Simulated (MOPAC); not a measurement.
**GeSiNH5F2 (SMILES F[SiH](F)[NH][GeH3]): PM3**

What is the adiabatic ionisation energy of GeSiNH5F2 at PM3? 

The calculation is run with MOPAC 23.2.5.

13 further runs of the same task are left out: 2 that didn't finish, 11 set aside as unsound or not needed.

## (1) Starting point

GeSiNH5F2: 10 atoms, total charge 0, spin state singlet. SMILES: `F[SiH](F)[NH][GeH3]`. All atoms were displaced at random from a relaxed shape. The run starts from this shape.

Bond lengths: F1–Si2 1.591 Å, Si2–F3 1.609 Å, Si2–N4 1.669 Å, N4–Ge5 1.840 Å, Si2–H6 1.465 Å, N4–H7 1.018 Å, Ge5–H8 1.550 Å, Ge5–H9 1.546 Å, Ge5–H10 1.527 Å. Some angles: F1–Si2–F3 103.1°, F1–Si2–N4 113.7°, F3–Si2–N4 109.2°, Si2–N4–Ge5 128.1°, F1–Si2–H6 107.4°, F3–Si2–H6 110.3°, N4–Si2–H6 112.7°, Si2–N4–H7 115.7°, Ge5–N4–H7 116.0°, N4–Ge5–H8 109.2°.

## (2) A structure relaxation at PM3

Input file f2geh5nsi.mop:

```
SINGLET CYCLES=300 EF DISP PRECISE GNORM=0.05 MULLIK PM3 AUX(PRECISION=6) THREADS=1
PM3 optimise
F[SiH](F)[NH][GeH3]
F     -1.028363     0.679896     2.155535
Si    -0.712765     1.220218     0.692928
F      0.684135     1.994925     0.884485
N     -0.520057     0.010199    -0.440907
Ge     0.845063    -1.216672    -0.571660
H     -1.774346     2.164940     0.335905
H     -1.294601    -0.113331    -1.090074
H      1.551949    -1.048551    -1.941020
H      0.245087    -2.639317    -0.500602
H      1.825892    -0.956314     0.569200
```

Run with:

```sh
$ mopac f2geh5nsi.mop
```

f2geh5nsi.out:

```text
MOPAC v23.2.5
PM3 CALCULATION RESULTS
[...]
 *  GNORM      - EXIT WHEN GRADIENT NORM DROPS BELOW 0.050
[...]
           Empirical Formula: H5 N F2 Si Ge  =    10 atoms
      MOLECULAR POINT GROUP   :   C1
[...]
 CYCLE:     1 TIME:   0.004 TIME LEFT:  2.00D  GRAD.:   106.759 HEAT: -178.8296
[...]
 CYCLE:    43 TIME:   0.004 TIME LEFT:  2.00D  GRAD.:     0.050 HEAT: -184.1807
[...]
     SCF FIELD WAS ACHIEVED
[...]
                              SUM =       -184.18067 KCAL/MOL = FINAL HEAT OF FORMATION
          TOTAL ENERGY            =      -1284.22191 EV
          ELECTRONIC ENERGY       =      -3296.72240 EV
          CORE-CORE REPULSION     =       2012.50049 EV
          COSMO AREA              =        139.01 SQUARE ANGSTROMS
          COSMO VOLUME            =        135.33 CUBIC ANGSTROMS
          GRADIENT NORM           =          0.04998          =       0.01580 PER ATOM
          IONIZATION POTENTIAL    =          9.170538 EV
          HOMO LUMO ENERGIES (EV) =         -9.171 -0.260
          NO. OF FILLED LEVELS    =         16
          MOLECULAR WEIGHT        =        157.7185         POINT GROUP:  C1
[...]
                             CARTESIAN COORDINATES
   1    F       -0.902531973     0.560345387     2.140494836
   2   Si       -0.718476985     1.265799675     0.719937786
   3    F        0.609663999     2.131514472     0.902516764
   4    N       -0.492752912     0.071249307    -0.549037460
   5   Ge        0.814437314    -1.258754571    -0.552012289
   6    H       -1.904677268     2.147270161     0.394925574
   7    H       -1.168079328    -0.004630087    -1.274841886
   8    H        1.586238619    -1.241608018    -1.851288912
   9    H        0.213169836    -2.635868039    -0.393861806
  10    H        1.792616485    -1.042780060     0.579263510
           Empirical Formula: H5 N F2 Si Ge  =    10 atoms
[...]
              NET ATOMIC CHARGES AND DIPOLE CONTRIBUTIONS
  ATOM NO.   TYPE          CHARGE      No. of ELECS.   s-Pop       p-Pop
    1          F          -0.296719        7.2967     1.61149     5.68523
    2         Si           0.909801        3.0902     0.91123     2.17897
    3          F          -0.292358        7.2924     1.60862     5.68374
    4          N          -0.366090        5.3661     1.42018     3.94591
    5         Ge           0.355000        3.6450     0.70021     2.94479
    6          H          -0.144489        1.1445     1.14449
    7          H           0.078678        0.9213     0.92132
    8          H          -0.087924        1.0879     1.08792
    9          H          -0.094798        1.0948     1.09480
   10          H          -0.061101        1.0611     1.06110
 DIPOLE           X         Y         Z       TOTAL
 POINT-CHG.    -0.867     0.007    -1.112     1.410
 HYBRID        -0.203    -0.293    -0.274     0.449
 SUM           -1.070    -0.287    -1.386     1.774
[...]
 * JOB ENDED NORMALLY *
[...]
```

Wall time 0.18 s (1 thread of Arm Neoverse N1, shared host).

Steps, from the record of the run:

| step | energy from the first frame kept (eV) | largest force (eV/Å) |
| --- | --- | --- |
| 0 | 0.0000 | 3.0978 |
| 2 | -0.1483 | 1.5574 |
| 4 | -0.2035 | 0.4053 |
| 6 | -0.2144 | 0.1736 |
| 8 | -0.2230 | 0.0943 |
| 10 | -0.2258 | 0.0622 |
| 12 | -0.2267 | 0.0294 |
| 14 | -0.2270 | 0.0194 |
| 16 | -0.2274 | 0.0286 |
| 18 | -0.2279 | 0.0356 |
| 20 | -0.2286 | 0.0357 |
| 22 | -0.2295 | 0.0584 |
| 24 | -0.2305 | 0.0255 |
| 26 | -0.2310 | 0.0180 |
| 28 | -0.2312 | 0.0250 |
| 30 | -0.2315 | 0.0219 |
| 32 | -0.2317 | 0.0119 |
| 34 | -0.2319 | 0.0168 |
| 36 | -0.2320 | 0.0108 |
| 38 | -0.2320 | 0.0074 |
| 40 | -0.2320 | 0.0040 |
| 42 | -0.2320 | 0.0011 |

After the run. Bond lengths: F1–Si2 1.597 Å, Si2–F3 1.596 Å, Si2–N4 1.757 Å, N4–Ge5 1.865 Å, Si2–H6 1.513 Å, N4–H7 0.994 Å, Ge5–H8 1.511 Å, Ge5–H9 1.511 Å, Ge5–H10 1.511 Å. Some angles: F1–Si2–F3 103.5°, F1–Si2–N4 110.9°, F3–Si2–N4 110.1°, Si2–N4–Ge5 125.2°, F1–Si2–H6 111.0°, F3–Si2–H6 111.2°, N4–Si2–H6 110.0°, Si2–N4–H7 119.5°, Ge5–N4–H7 114.9°, N4–Ge5–H8 110.6°.

## (3) The doublet cation: a structure relaxation at PM3

Input file mol.mop:

```
PM3 CYCLES=300 CHARGE=1 DISP DOUBLET GNORM=0.05 UHF THREADS=1 AUX(PRECISION=6)
F2GeH5NSi, PM3

F     -0.902532 1     0.560345 1     2.140495 1
Si    -0.718477 1     1.265800 1     0.719938 1
F      0.609664 1     2.131514 1     0.902517 1
N     -0.492753 1     0.071249 1    -0.549037 1
Ge     0.814437 1    -1.258755 1    -0.552012 1
H     -1.904677 1     2.147270 1     0.394926 1
H     -1.168079 1    -0.004630 1    -1.274842 1
H      1.586239 1    -1.241608 1    -1.851289 1
H      0.213170 1    -2.635868 1    -0.393862 1
H      1.792616 1    -1.042780 1     0.579264 1
```

Run with:

```sh
$ mopac mol.mop
```

mol.out (excerpt; [...] marks lines left out):

```text
MOPAC v23.2.5
PM3 CALCULATION RESULTS
[...]
 *  GNORM      - EXIT WHEN GRADIENT NORM DROPS BELOW 0.050
[...]
           Empirical Formula: H5 N F2 Si Ge  =    10 atoms
      MOLECULAR POINT GROUP   :   C1
[...]
 CYCLE:     1 TIME:   0.008 TIME LEFT:  2.00D  GRAD.:    99.165 HEAT:  6.232835
[...]
 CYCLE:   162 TIME:   0.000 TIME LEFT:  2.00D  GRAD.:     0.032 HEAT: -2.174983
[...]
     SCF FIELD WAS ACHIEVED
[...]
                              SUM =         -2.17498 KCAL/MOL = FINAL HEAT OF FORMATION
          TOTAL ENERGY            =      -1276.32939 EV
          ELECTRONIC ENERGY       =      -3267.95807 EV
          CORE-CORE REPULSION     =       1991.62868 EV
          COSMO AREA              =        140.18 SQUARE ANGSTROMS
          COSMO VOLUME            =        135.70 CUBIC ANGSTROMS
          GRADIENT NORM           =          0.03163          =       0.01000 PER ATOM
          IONIZATION POTENTIAL    =         15.973572 EV
          ALPHA SOMO LUMO (EV)    =        -16.009 -5.885
          BETA  SOMO LUMO (EV)    =        -15.974 -6.756
          NO. OF ALPHA ELECTRONS  =         16
          NO. OF BETA  ELECTRONS  =         15
          MOLECULAR WEIGHT        =        157.7185         POINT GROUP:  C1
[...]
                             CARTESIAN COORDINATES
[...]
              NET ATOMIC CHARGES AND DIPOLE CONTRIBUTIONS
  ATOM NO.   TYPE          CHARGE      No. of ELECS.   s-Pop       p-Pop
    1          F          -0.266109        7.2661     1.59646     5.66965
    2         Si           1.156507        2.8435     0.86001     1.98348
    3          F          -0.258659        7.2587     1.59299     5.66567
    4          N          -0.038157        5.0382     1.47705     3.56110
    5         Ge           0.518095        3.4819     0.70988     2.77203
    6          H          -0.123434        1.1234     1.12343
    7          H           0.112432        0.8876     0.88757
    8          H          -0.043704        1.0437     1.04370
    9          H          -0.032940        1.0329     1.03294
   10          H          -0.024031        1.0240     1.02403
 DIPOLE           X         Y         Z       TOTAL
 POINT-CHG.    -1.530    -0.871    -1.318     2.199
 HYBRID        -0.534    -0.586     0.429     0.902
 SUM           -2.064    -1.457    -0.889     2.679
[...]
                    (S**2)  =    0.768245
[...]
 * JOB ENDED NORMALLY *
[...]
```

It took 0.57 s on 1 thread of Arm Neoverse N1, shared host.

Step by step:

| step | energy from the first frame kept (eV) | largest force (eV/Å) |
| --- | --- | --- |
| 0 | 0.0000 | 3.6393 |
| 7 | -0.2124 | 0.0768 |
| 14 | -0.2165 | 0.0414 |
| 21 | -0.2176 | 0.0095 |
| 28 | -0.2177 | 0.0071 |
| 35 | -0.2178 | 0.0094 |
| 42 | -0.2206 | 0.0999 |
| 49 | -0.2304 | 0.1193 |
| 56 | -0.2671 | 0.3299 |
| 63 | -0.3240 | 0.3395 |
| 70 | -0.3525 | 0.1331 |
| 77 | -0.3559 | 0.0091 |
| 84 | -0.3559 | 0.0090 |
| 91 | -0.3560 | 0.0027 |
| 98 | -0.3562 | 0.0139 |
| 105 | -0.3565 | 0.0029 |
| 112 | -0.3565 | 0.0036 |
| 119 | -0.3571 | 0.0631 |
| 126 | -0.3598 | 0.0331 |
| 133 | -0.3623 | 0.0684 |
| 140 | -0.3639 | 0.0207 |
| 147 | -0.3644 | 0.0310 |
| 154 | -0.3646 | 0.0030 |
| 161 | -0.3646 | 0.0006 |

After the run. Bond lengths: F1–Si2 1.573 Å, Si2–F3 1.571 Å, Si2–N4 1.833 Å, N4–Ge5 1.881 Å, Si2–H6 1.499 Å, N4–H7 0.995 Å, Ge5–H8 1.508 Å, Ge5–H9 1.512 Å, Ge5–H10 1.514 Å. Some angles: F1–Si2–F3 108.9°, F1–Si2–N4 105.1°, F3–Si2–N4 107.3°, Si2–N4–Ge5 127.0°, F1–Si2–H6 116.0°, F3–Si2–H6 116.3°, N4–Si2–H6 102.0°, Si2–N4–H7 117.2°, Ge5–N4–H7 115.5°, N4–Ge5–H8 110.3°.

## (4) Results

At PM3:

| quantity | value |
| --- | --- |
| run 1, PM3: total energy at the end | -47.19428 Eh |
| run 1, PM3: dipole moment | 1.77 D |
| run 1, PM3: HOMO energy | -9.17 eV |
| run 1, PM3: LUMO energy | -0.26 eV |
| run 1, PM3: HOMO–LUMO gap | 8.91 eV |
| run 1, PM3: heat of formation | -184.2 kcal/mol |
| doublet cation: total energy at the end | -46.90424 Eh |
| doublet cation: HOMO energy (over α and β) | -15.97 eV |
| doublet cation: LUMO energy (over α and β) | -6.76 eV |
| doublet cation: heat of formation | -2.2 kcal/mol |
| doublet cation: ⟨S²⟩ | 0.768 |
| adiabatic ionisation energy (to the doublet cation, no zero-point term) | 7.893 eV |

**Reading.** The adiabatic ionisation energy (to the doublet cation, no zero-point term) is 7.89 eV (182 kcal/mol). The optimisation (run 1, PM3) took 42 steps and changed the energy by -0.232 eV. Mulliken charges (run 1, PM3) run from -0.55 on N4 to +1.07 on Si2. The optimisation (doublet cation) took 161 steps and changed the energy by -0.365 eV.
